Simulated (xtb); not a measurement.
**Sn2H4S2 (cyclo-(H2SnS)2): GFN-FF**

Aim: the energy change on altering one bond length of Sn2H4S2 (cyclo-(H2SnS)2) at GFN-FF, from 2 runs. 

The calculation is run with xtb 6.7.1.

11 further runs of the same task are left out: 11 set aside as unsound or not needed.

**1. The molecule**

Sn2H4S2 has 8 atoms, charge 0, and is taken as a singlet. The shape comes from GFN2-xTB, which is rough for such elements, and wasn't checked as a minimum.

Bond lengths: Sn1–S4 2.434 Å, S4–Sn5 2.434 Å, Sn1–S8 2.434 Å, Sn5–S8 2.434 Å, Sn1–H2 1.714 Å, Sn1–H3 1.714 Å, Sn5–H6 1.714 Å, Sn5–H7 1.714 Å. Some angles: Sn1–S4–Sn5 86.1°, S4–Sn1–S8 93.9°, S4–Sn5–S8 93.9°, Sn1–S8–Sn5 86.1°, H2–Sn1–S4 113.1°, H2–Sn1–S8 113.1°, H3–Sn1–S4 113.0°, H3–Sn1–S8 113.1°, S4–Sn5–H6 113.0°, S4–Sn5–H7 113.1°.

**2. Energy and gradient at GFN-FF**

File mol.coord:

```
$coord
     -2.176019632507     -0.213954791830      2.254140910499  sn
     -2.248717396521     -2.482476518137      4.565332652700  h
     -4.681872062805      1.808052161519      2.608993682181  h
      1.867937582409      1.960099525507      1.988936746169  s
      2.176832214740      0.213009928768     -2.254556650246  sn
      2.238720745322      2.487276422494     -4.560230392163  h
      4.686029460280     -1.803686894172     -2.616722662031  h
     -1.862910910917     -1.968300936888     -1.985875389847  s
$end
```

Launch:

```bash
$ xtb mol.coord --gff --grad --uhf 0 > run.log 2> xtb.err
```

Standard output:

```text
* xtb version 6.7.1
[...]
         ::                     SUMMARY                     ::
         :::::::::::::::::::::::::::::::::::::::::::::::::::::
         :: total energy              -0.398897940442 Eh    ::
         :: gradient norm              0.021030649711 Eh/a0 ::
         ::.................................................::
         :: bond energy               -0.412447987721 Eh    ::
         :: angle energy               0.003389941875 Eh    ::
         :: torsion energy             0.002563651099 Eh    ::
         :: repulsion energy           0.043591437464 Eh    ::
         :: electrostat energy        -0.030437288889 Eh    ::
         :: dispersion energy         -0.005557712047 Eh    ::
         :: HB energy                  0.000000000000 Eh    ::
         :: XB energy                  0.000000000000 Eh    ::
         :: bonded atm energy          0.000000017777 Eh    ::
         :: external energy            0.000000000000 Eh    ::
         :: add. restraining           0.000000000000 Eh    ::
         :: total charge              -0.000000000000 e     ::
[...]
molecular dipole:
                 x           y           z       tot (Debye)
 q only:       -0.001       0.001      -0.001       0.004
           -------------------------------------------------
          | TOTAL ENERGY               -0.398897940442 Eh   |
          | GRADIENT NORM               0.021030649711 Eh/α |
           -------------------------------------------------
########################################################################
[WARNING] Runtime exception occurred
-1- gfnff_setup: Could not read topology file.
########################################################################
[...]
```

Standard error:

```text
normal termination of xtb
```

Run time: 0.031 s. Hardware: 1 thread of AMD EPYC 9R14 (Zen 4), shared host.

**3. The distorted shape, same level**

File in.coord:

```
$coord angs
    -0.9525560    -0.2737510     1.1646680  Sn
    -0.9910260    -1.4742010     2.3876980  H
    -2.4775400     0.9567800     1.3806200  H
     1.1874140     0.8767090     1.0243280  S
     1.3508740    -0.0478110    -1.2212320  Sn
     1.3836240     1.1556790    -2.4413420  H
     2.6786840    -1.1150010    -1.4128820  H
    -0.7868660    -1.2021110    -1.0790520  S
$end
```

Launch:

```bash
$ xtb -u 0 --grad --gfnff -P 1 -- in.coord | tee xtb.out
```

Standard output:

```text
* xtb version 6.7.1
[...]
         ::                     SUMMARY                     ::
         :::::::::::::::::::::::::::::::::::::::::::::::::::::
         :: total energy              -0.393602125793 Eh    ::
         :: gradient norm              0.042963805864 Eh/a0 ::
         ::.................................................::
         :: bond energy               -0.404136193724 Eh    ::
         :: angle energy               0.003113915572 Eh    ::
         :: torsion energy             0.002493600204 Eh    ::
         :: repulsion energy           0.041092061696 Eh    ::
         :: electrostat energy        -0.030611320271 Eh    ::
         :: dispersion energy         -0.005554203901 Eh    ::
         :: HB energy                  0.000000000000 Eh    ::
         :: XB energy                  0.000000000000 Eh    ::
         :: bonded atm energy          0.000000014631 Eh    ::
         :: external energy            0.000000000000 Eh    ::
         :: add. restraining           0.000000000000 Eh    ::
         :: total charge              -0.000000000000 e     ::
[...]
molecular dipole:
                 x           y           z       tot (Debye)
 q only:       -0.028       0.014       0.013       0.087
           -------------------------------------------------
          | TOTAL ENERGY               -0.393602125793 Eh   |
          | GRADIENT NORM               0.042963805864 Eh/α |
           -------------------------------------------------
########################################################################
[WARNING] Runtime exception occurred
-1- gfnff_setup: Could not read topology file.
########################################################################
[...]
```

Standard error:

```text
normal termination of xtb
```

Run time: 0.031 s. Hardware: 1 thread of AMD EPYC 9R14 (Zen 4), shared host.

**4. Results**

At GFN-FF:

| quantity | value |
| --- | --- |
| first shape: steric energy (arbitrary zero) | -0.39890 Eh |
| first shape: dipole moment (from atomic charges) | 0.00 D |
| first shape: dispersion energy | -14.59 kJ/mol |
| first shape: largest force on an atom | 0.527 eV/Å |
| distorted shape: steric energy (arbitrary zero) | -0.39360 Eh |
| distorted shape: dipole moment (from atomic charges) | 0.09 D |
| distorted shape: dispersion energy | -14.58 kJ/mol |
| distorted shape: largest force on an atom | 1.493 eV/Å |
| energy change with the Sn1–H3 bond stretched from 1.714 to 1.971 Å | 0.144 eV |

With the Sn1–H3 bond stretched from 1.714 to 1.971 Å the energy rises by 0.14 eV (3.3 kcal/mol). The first shape isn't relaxed at this level, so the change isn't measured from a minimum. The largest force (first shape) is 0.53 eV/Å: the shape isn't a stationary point for this species at this level.
